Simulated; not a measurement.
# 64-atom supercell of rocksalt NaI

What do PBEsol, HSE06 and r²SCAN give for the perfect crystal in this cell, and at what cost?

Method: density functional theory, PAW datasets, plane waves.

## (1) Starting point

64 atoms (32 I, 32 Na); a = 12.800 Å, b = 12.800 Å, c = 12.800 Å, α = 90.00°, β = 90.00°, γ = 90.00°.

The runs, in order: (2) PBEsol single point at the single k point (¼, ¼, ¼), on 1 × NVIDIA GB300 Max-Q with 8 threads of Arm Neoverse-V2; (3) HSE06 single point at the single k point (¼, ¼, ¼), on 1 × NVIDIA GB300 Max-Q with 8 threads of Arm Neoverse-V2; (4) r²SCAN single point at the single k point (¼, ¼, ¼), on 1 × NVIDIA GB300 Max-Q with 8 threads of Arm Neoverse-V2.

## (2) PBEsol on the given atoms

in.yaml reads:

```yaml
crystal:
  lattice:
    - [12.800000, 0.000000, 0.000000]
    - [0.000000, 12.800000, 0.000000]
    - [0.000000, 0.000000, 12.800000]
  atoms:
    - { symbol: I, position: [0.250000, 0.000000, 0.000000] }
    - { symbol: I, position: [0.250000, 0.000000, 0.500000] }
    - { symbol: I, position: [0.250000, 0.500000, 0.000000] }
    - { symbol: I, position: [0.250000, 0.500000, 0.500000] }
    - { symbol: I, position: [0.750000, 0.000000, 0.000000] }
    - { symbol: I, position: [0.750000, 0.000000, 0.500000] }
    - { symbol: I, position: [0.750000, 0.500000, 0.000000] }
    - { symbol: I, position: [0.750000, 0.500000, 0.500000] }
    - { symbol: I, position: [0.000000, 0.250000, 0.000000] }
    - { symbol: I, position: [0.000000, 0.250000, 0.500000] }
    - { symbol: I, position: [0.000000, 0.750000, 0.000000] }
    - { symbol: I, position: [0.000000, 0.750000, 0.500000] }
    - { symbol: I, position: [0.500000, 0.250000, 0.000000] }
    - { symbol: I, position: [0.500000, 0.250000, 0.500000] }
    - { symbol: I, position: [0.500000, 0.750000, 0.000000] }
    - { symbol: I, position: [0.500000, 0.750000, 0.500000] }
    - { symbol: I, position: [0.000000, 0.000000, 0.250000] }
    - { symbol: I, position: [0.000000, 0.000000, 0.750000] }
    - { symbol: I, position: [0.000000, 0.500000, 0.250000] }
    - { symbol: I, position: [0.000000, 0.500000, 0.750000] }
    - { symbol: I, position: [0.500000, 0.000000, 0.250000] }
    - { symbol: I, position: [0.500000, 0.000000, 0.750000] }
    - { symbol: I, position: [0.500000, 0.500000, 0.250000] }
    - { symbol: I, position: [0.500000, 0.500000, 0.750000] }
    - { symbol: I, position: [0.250000, 0.250000, 0.250000] }
    - { symbol: I, position: [0.250000, 0.250000, 0.750000] }
    - { symbol: I, position: [0.250000, 0.750000, 0.250000] }
    - { symbol: I, position: [0.250000, 0.750000, 0.750000] }
    - { symbol: I, position: [0.750000, 0.250000, 0.250000] }
    - { symbol: I, position: [0.750000, 0.250000, 0.750000] }
    - { symbol: I, position: [0.750000, 0.750000, 0.250000] }
    - { symbol: I, position: [0.750000, 0.750000, 0.750000] }
    - { symbol: Na, position: [0.000000, 0.000000, 0.000000] }
    - { symbol: Na, position: [0.000000, 0.000000, 0.500000] }
    - { symbol: Na, position: [0.000000, 0.500000, 0.000000] }
    - { symbol: Na, position: [0.000000, 0.500000, 0.500000] }
    - { symbol: Na, position: [0.500000, 0.000000, 0.000000] }
    - { symbol: Na, position: [0.500000, 0.000000, 0.500000] }
    - { symbol: Na, position: [0.500000, 0.500000, 0.000000] }
    - { symbol: Na, position: [0.500000, 0.500000, 0.500000] }
    - { symbol: Na, position: [0.250000, 0.250000, 0.000000] }
    - { symbol: Na, position: [0.250000, 0.250000, 0.500000] }
    - { symbol: Na, position: [0.250000, 0.750000, 0.000000] }
    - { symbol: Na, position: [0.250000, 0.750000, 0.500000] }
    - { symbol: Na, position: [0.750000, 0.250000, 0.000000] }
    - { symbol: Na, position: [0.750000, 0.250000, 0.500000] }
    - { symbol: Na, position: [0.750000, 0.750000, 0.000000] }
    - { symbol: Na, position: [0.750000, 0.750000, 0.500000] }
    - { symbol: Na, position: [0.250000, 0.000000, 0.250000] }
    - { symbol: Na, position: [0.250000, 0.000000, 0.750000] }
    - { symbol: Na, position: [0.250000, 0.500000, 0.250000] }
    - { symbol: Na, position: [0.250000, 0.500000, 0.750000] }
    - { symbol: Na, position: [0.750000, 0.000000, 0.250000] }
    - { symbol: Na, position: [0.750000, 0.000000, 0.750000] }
    - { symbol: Na, position: [0.750000, 0.500000, 0.250000] }
    - { symbol: Na, position: [0.750000, 0.500000, 0.750000] }
    - { symbol: Na, position: [0.000000, 0.250000, 0.250000] }
    - { symbol: Na, position: [0.000000, 0.250000, 0.750000] }
    - { symbol: Na, position: [0.000000, 0.750000, 0.250000] }
    - { symbol: Na, position: [0.000000, 0.750000, 0.750000] }
    - { symbol: Na, position: [0.500000, 0.250000, 0.250000] }
    - { symbol: Na, position: [0.500000, 0.250000, 0.750000] }
    - { symbol: Na, position: [0.500000, 0.750000, 0.250000] }
    - { symbol: Na, position: [0.500000, 0.750000, 0.750000] }
  symmetry: { detect: false }
kpoints:
  mp_grid: { grid: [1, 1, 1], shift: [0.25, 0.25, 0.25] }
hamiltonian:
  xc: pbesol
scf:
  occupations: { method: fermi_dirac, width: 0.01 }
output:
  forces: true
  eigenvalues: true
  stress: true
  populations: true
  eigenstates: { kpoints: [[0.25, 0.25, 0.25]], e_range: [-6.0, 6.0], localisation: true }
```

Run with:

```sh
$ dft run in.yaml --threads 8 --pin off --max-ram 118750MiB --runs-dir r --events-out ev --progress --plain --backend cuda --devices 0,
```

From the report of the run (the log itself wasn't saved):

```
                   item            value
            plane waves            40843
               k points                1
                  bands              500
              electrons              832
         SCF iterations                7
       free energy (eV)     -285141.8163
E at zero smearing (eV)     -285141.8163
      Fermi energy (eV)            5.307
   largest force (eV/Å)  0.000 on atom 1
         pressure (GPa)             0.03
```

Run time: 16 s. Hardware: 1 × NVIDIA GB300 Max-Q with 8 threads of Arm Neoverse-V2, shared host; peak host memory 3.8 GiB.

Spacing of the frontier levels at the single k point (¼, ¼, ¼): 4.19 eV (3.208 to 7.400 eV).

Frontier states and how far they spread:

```
level (eV)  spin  filling  atoms sharing it  main element  its share  largest atom
     -0.20  both     2.00              24.4             I       0.90             –
     -0.20  both     2.00              26.6             I       0.90             –
     -0.13  both     2.00              32.8             I       0.91             –
     -0.13  both     2.00              33.1             I       0.91             –
     -0.13  both     2.00              33.9             I       0.91             –
      0.00  both     2.00              37.8             I       0.92             –
      0.00  both     2.00              37.8             I       0.92             –
      4.19  both     0.00              63.0            Na       0.56             –
```

## (3) Single point with HSE06

Changes to in.yaml since step 2:

```diff
@@ -74,3 +74,3 @@
 hamiltonian:
-  xc: pbesol
+  xc: hse06
 scf:
@@ -80,3 +80,2 @@
   eigenvalues: true
-  stress: true
   populations: true
```

Run with:

```sh
$ dft run in.yaml --threads 8 --pin off --max-ram 118750MiB --runs-dir r --events-out ev --progress --plain --backend cuda --devices 0,
```

The log of this run was not kept. Its report gave:

```
                   item             value
            plane waves             40843
               k points                 1
                  bands               500
              electrons               832
         SCF iterations                12
   outer exchange loops                 2
       free energy (eV)      -288220.1139
E at zero smearing (eV)      -288220.1139
      Fermi energy (eV)             5.284
   largest force (eV/Å)  0.000 on atom 14
```

It took 93 s on 1 × NVIDIA GB300 Max-Q with 8 threads of Arm Neoverse-V2, shared host; peak host memory 6.2 GiB.

Top filled level 2.598 eV, lowest empty level 7.963 eV: 5.36 eV apart at the single k point (¼, ¼, ¼).

Frontier states and how far they spread:

```
level (eV)  spin  filling  atoms sharing it  main element  its share  largest atom
     -0.21  both     2.00              24.3             I       0.90             –
     -0.21  both     2.00              24.9             I       0.90             –
     -0.14  both     2.00              32.8             I       0.91             –
     -0.14  both     2.00              33.4             I       0.91             –
     -0.14  both     2.00              33.9             I       0.91             –
      0.00  both     2.00              37.8             I       0.92             –
      0.00  both     2.00              37.8             I       0.92             –
      5.36  both     0.00              62.7            Na       0.57             –
```

## (4) r²SCAN single point

Changes to in.yaml since step 3:

```diff
@@ -74,3 +74,3 @@
 hamiltonian:
-  xc: hse06
+  xc: r2scan
 scf:
```

Run with:

```sh
$ dft run in.yaml --threads 8 --pin off --max-ram 118750MiB --runs-dir r --events-out ev --progress --plain --backend cuda --devices 0,
```

The log of the run:

```text
Pseudopotentials: kind: paw
Functional definition: r2SCAN
  parameter k0 = 0.174
  parameter k1 = 0.065
  parameter a1 = 4.9479
  exchange = r2scan_x(k0 = k0, k1 = k1, a1 = a1)
  correlation = r2scan_c
Crystal: 64 atoms, lattice volume = 2097.152 Å³
Basis set: ecut = 500 eV, 52971 PW (Γ), exchange–correlation on 384×384×384 points (64 copies of the dense FFT grid, shifted against one another)
Bands: 500, of which v1, the nominal top of the filled ones, is band 416 counted from 1 (415 counted from 0)
Symmetry: 1 space group operations
k-points: 1
Non-local potential: I, projectors of the file, l = 0: 2, l = 1: 2, l = 2: 2, l = 3: 2
Non-local potential: Na, projectors of the file, l = 0: 3, l = 1: 2, l = 2: 1
PAW form: soft (Blöchl's): semilocal exchange-correlation on the pseudo side does not see the compensation charge
PAW frozen core: I, regenerated for the run's functional (the file was generated under x = pbe(κ = 0.804, μ = 0.2195149727645171), c = pbe(β = 0.06672455060314922))
PAW frozen core: Na, regenerated for the run's functional (the file was generated under x = pbe(κ = 0.804, μ = 0.2195149727645171), c = pbe(β = 0.06672455060314922))
PAW one-centre angular grid: I, 590 points (default); XC on 160 Gauss nodes
PAW one-centre angular grid: Na, 302 points (default); XC on 339 of its mesh's 2595 points in the sphere
Initial density: superposition of atomic densities (neutral atoms: chi_scale 0, normalization atom), corrected by the library's trained network
Initial wavefunctions: pseudopotential atomic-orbital guess
Functional: x = r2scan, c = r2scan; τ floored in thin density (d = 2e-4 eV/Å³)
SCF iter   1: F=—  HF=-288627.136401 eV  |F-HF|=—  |Δ(HF+E_count)|=         —  Δρ=5.23e-3  dr2=2.86e-1  dr2_τ=1.87e-2  ethr=1.77e-3  ⟨swp⟩=6.0  Hψ=1861  notcnv=0  defer=6
preconditioner: auto → Resta (q_TF=auto, 2.339 Å⁻¹)  ε∞=2.5  [insulator: Δε(μ)=5.082 eV  Ē_g=10.715 eV  σ=0.010 eV  W_gap=1.00  n_scr=460 (ndim 8)  ℏωp=13.0 eV  f_vac=0.056  D(μ)=0.00/eV (n_scr^D=0)  ε∞_Penn≈2.5]
SCF iter   2: F=—  HF=-288627.251025 eV  |F-HF|=—  |Δ(HF+E_count)|=   1.15e-1  Δρ=1.57e-3  dr2=3.04e-2  dr2_τ=7.26e-3  ethr=3.44e-5  ⟨swp⟩=3.0  Hψ=999  notcnv=0  defer=80
[... 3 lines of SCF cycles left out ...]
SCF iter   6: F=—  HF=-288627.265023 eV  |F-HF|=—  |Δ(HF+E_count)|=   7.38e-7  Δρ=5.01e-6  dr2=2.31e-7  dr2_τ=2.10e-8  ethr=6.53e-10  ⟨swp⟩=2.0  Hψ=804  notcnv=0  defer=80
SCF iter   7: F=-288627.265024 eV  HF=-288627.265024 eV  |F-HF|=1.46e-8  |Δ(HF+E_count)|=   2.63e-7  Δρ=7.52e-7  dr2=1.34e-8  dr2_τ=2.77e-10  ethr=1.20e-11  ⟨swp⟩=13.0  Hψ=2748  notcnv=0
SCF 1 converged in 7 iterations: F = -288627.265024 eV  dr2 = 1.34e-8
NSCF: frozen V_eff on 1 k-points
SCF converged after 7 iterations
Free energy (F): -288627.265024 eV
Harris-Foulkes:  -288627.265024 eV  (|F-HF|=1.46e-8)
Internal energy: -288627.265024 eV  (E = F + TS)
E sigma→0 (E₀):  -288627.265024 eV
Fermi energy:    5.527226 eV
--- Per-component energies (eV) ---
  E_band       = -20259.667479
  E_kinetic    = 9920.105240
  E_local      = -105875.210315  (includes V_loc(G=0)·N_el)
  E_nonlocal   = 831.157333
  E_hartree    = 48063.597904
  E_xc         = -5057.473240
  E_vxc        = -6253.706230  (∫ρ·V_xc dr)
  E_paw        = -163437.876758  (= ΣΔE_a)
  E_vpaw       = -15430.882105  (= ΣTr[D̂ρ^β])
  E_aug_tail   = -0.001114  (compensation charges beyond the density's cutoff)
  E_vtau       = 421.652713  (kinetic-family band-sum trace: ∫τ·v_τ [+ j·A + Jᵃ·Aᵃ] dr)
  E_ewald      = -73073.061216
  E_core_change = 1.497143  (= ΣΔE_core)
  E_smearing   = -0.000000  (= −TS)
  E_closure    = 0.000000  (closes the sum)
  Σ components = -288627.265024   (vs F -288627.265024, Δ=0.00e0)
--- Forces (eV/Å), atoms counted from 1 ---
  atom   1  I      0.00000041    -0.00000095    -0.00000002
  atom   2  I     -0.00000123    -0.00000169    -0.00000013
  atom   3  I     -0.00000071     0.00000087     0.00000120
  atom   4  I      0.00000119     0.00000155    -0.00000109
  atom   5  I     -0.00000040    -0.00000072     0.00000002
[... 8 lines left out ...]
  atom  14  I      0.00000132     0.00000085     0.00000044
  atom  15  I      0.00000058     0.00000069     0.00000083
  atom  16  I     -0.00000095    -0.00000112    -0.00000088
  atom  17  I     -0.00000032    -0.00000095     0.00000142
  atom  18  I     -0.00000051    -0.00000010    -0.00000215
  atom  19  I      0.00000050     0.00000058     0.00000013
  atom  20  I     -0.00000151    -0.00000036    -0.00000076
  atom  21  I      0.00000083    -0.00000125     0.00000071
  atom  22  I      0.00000032     0.00000037    -0.00000003
  atom  23  I     -0.00000039     0.00000143     0.00000158
  atom  24  I      0.00000062    -0.00000023    -0.00000204
  atom  25  I     -0.00000027     0.00000087     0.00000113
  atom  26  I      0.00000007    -0.00000127    -0.00000143
  atom  27  I      0.00000029    -0.00000030     0.00000186
  atom  28  I     -0.00000048     0.00000069    -0.00000189
  atom  29  I     -0.00000020    -0.00000086     0.00000115
  atom  30  I      0.00000009    -0.00000021    -0.00000141
  atom  31  I     -0.00000035     0.00000046    -0.00000006
  atom  32  I      0.00000051    -0.00000023    -0.00000053
  atom  33  Na     0.00000008     0.00000007    -0.00000008
  atom  34  Na    -0.00000004     0.00000004    -0.00000006
  atom  35  Na     0.00000010    -0.00000009     0.00000007
  atom  36  Na     0.00000007    -0.00000006    -0.00000008
  atom  37  Na    -0.00000012     0.00000017     0.00000004
  atom  38  Na     0.00000001    -0.00000003     0.00000003
  atom  39  Na    -0.00000011    -0.00000018    -0.00000000
  atom  40  Na     0.00000001    -0.00000001    -0.00000004
  atom  41  Na     0.00000009     0.00000007    -0.00000007
  atom  42  Na    -0.00000002     0.00000008     0.00000001
  atom  43  Na    -0.00000002    -0.00000010    -0.00000007
  atom  44  Na     0.00000003    -0.00000012     0.00000005
  atom  45  Na    -0.00000014     0.00000010     0.00000011
  atom  46  Na     0.00000012     0.00000003    -0.00000012
  atom  47  Na     0.00000003    -0.00000010    -0.00000002
  atom  48  Na    -0.00000004    -0.00000003    -0.00000008
  atom  49  Na     0.00000002     0.00000021    -0.00000014
  atom  50  Na    -0.00000005     0.00000001     0.00000013
  atom  51  Na     0.00000010    -0.00000015    -0.00000012
  atom  52  Na     0.00000001    -0.00000006     0.00000018
  atom  53  Na     0.00000004     0.00000005    -0.00000004
  atom  54  Na     0.00000001     0.00000005     0.00000013
  atom  55  Na    -0.00000001    -0.00000012    -0.00000013
  atom  56  Na    -0.00000011    -0.00000010     0.00000005
  atom  57  Na    -0.00000000     0.00000002    -0.00000007
  atom  58  Na     0.00000017    -0.00000004     0.00000008
  atom  59  Na     0.00000000    -0.00000005    -0.00000011
  atom  60  Na     0.00000014     0.00000001     0.00000010
  atom  61  Na    -0.00000009     0.00000001    -0.00000022
  atom  62  Na    -0.00000009     0.00000005     0.00000026
  atom  63  Na     0.00000002    -0.00000001     0.00000004
  atom  64  Na    -0.00000009    -0.00000003    -0.00000007
  max |Σ_I F_I| component: 2.82e-6 eV/Å
--- Band table (eV) ---
[... 1 line left out ...]
--- Löwdin populations: 64 sites ---
  site symbol       q [e]
     0      I     17.6126
     1      I     17.6126
     2      I     17.6126
     3      I     17.6126
     4      I     17.6126
     5      I     17.6126
     6      I     17.6126
     7      I     17.6126
     8      I     17.6126
     9      I     17.6126
    10      I     17.6126
    11      I     17.6126
    12      I     17.6126
    13      I     17.6126
    14      I     17.6126
    15      I     17.6126
    16      I     17.6126
    17      I     17.6126
    18      I     17.6126
    19      I     17.6126
    20      I     17.6126
    21      I     17.6126
    22      I     17.6126
    23      I     17.6126
    24      I     17.6126
    25      I     17.6126
    26      I     17.6126
    27      I     17.6126
    28      I     17.6126
    29      I     17.6126
    30      I     17.6126
    31      I     17.6126
    32     Na      8.3493
    33     Na      8.3493
    34     Na      8.3493
    35     Na      8.3493
    36     Na      8.3493
    37     Na      8.3493
    38     Na      8.3493
    39     Na      8.3493
    40     Na      8.3493
    41     Na      8.3493
    42     Na      8.3493
    43     Na      8.3493
    44     Na      8.3493
    45     Na      8.3493
    46     Na      8.3493
    47     Na      8.3493
    48     Na      8.3493
    49     Na      8.3493
    50     Na      8.3493
    51     Na      8.3493
    52     Na      8.3493
    53     Na      8.3493
    54     Na      8.3493
    55     Na      8.3493
    56     Na      8.3493
    57     Na      8.3493
    58     Na      8.3493
    59     Na      8.3493
    60     Na      8.3493
    61     Na      8.3493
    62     Na      8.3493
    63     Na      8.3493
  spilling = 0.001464 (of n_electrons = 832.000000)
```

Wall time 23 s (1 × NVIDIA GB300 Max-Q with 8 threads of Arm Neoverse-V2, shared host); peak host memory 6.2 GiB.

Spacing of the frontier levels at the single k point (¼, ¼, ¼): 5.10 eV (2.973 to 8.075 eV).

Frontier states and how far they spread:

```
level (eV)  spin  filling  atoms sharing it  main element  its share  largest atom
     -0.20  both     2.00              24.1             I       0.90             –
     -0.20  both     2.00              25.8             I       0.90             –
     -0.13  both     2.00              32.8             I       0.91             –
     -0.13  both     2.00              33.7             I       0.91             –
     -0.13  both     2.00              34.1             I       0.91             –
      0.00  both     2.00              37.9             I       0.92             –
      0.00  both     2.00              37.9             I       0.92             –
      5.10  both     0.00              62.8            Na       0.57             –
```

## (5) What came out

| level | time | top filled to lowest empty (eV) | energy (eV/atom) | pressure (GPa) |
| --- | --- | --- | --- | --- |
| PBEsol | 16 s (GPU) | 4.19 | -4455.3409 | 0.03 |
| HSE06 | 93 s (GPU) | 5.36 | -4503.4393 | - |
| r²SCAN | 23 s (GPU) | 5.10 | -4509.8010 | - |

**Reading.** At the same k points, PBEsol gives a spacing 1.17 eV smaller and r²SCAN gives a spacing 0.26 eV smaller than the 5.36 eV of HSE06. The HSE06 single point took about 5.8 times as long as the PBEsol one on the same kind of device. Spin–orbit coupling is left out, which matters for the band edges of the heavier elements here. With one k point the spacing samples only the states that fold onto it, so it can exceed the gap over the zone.
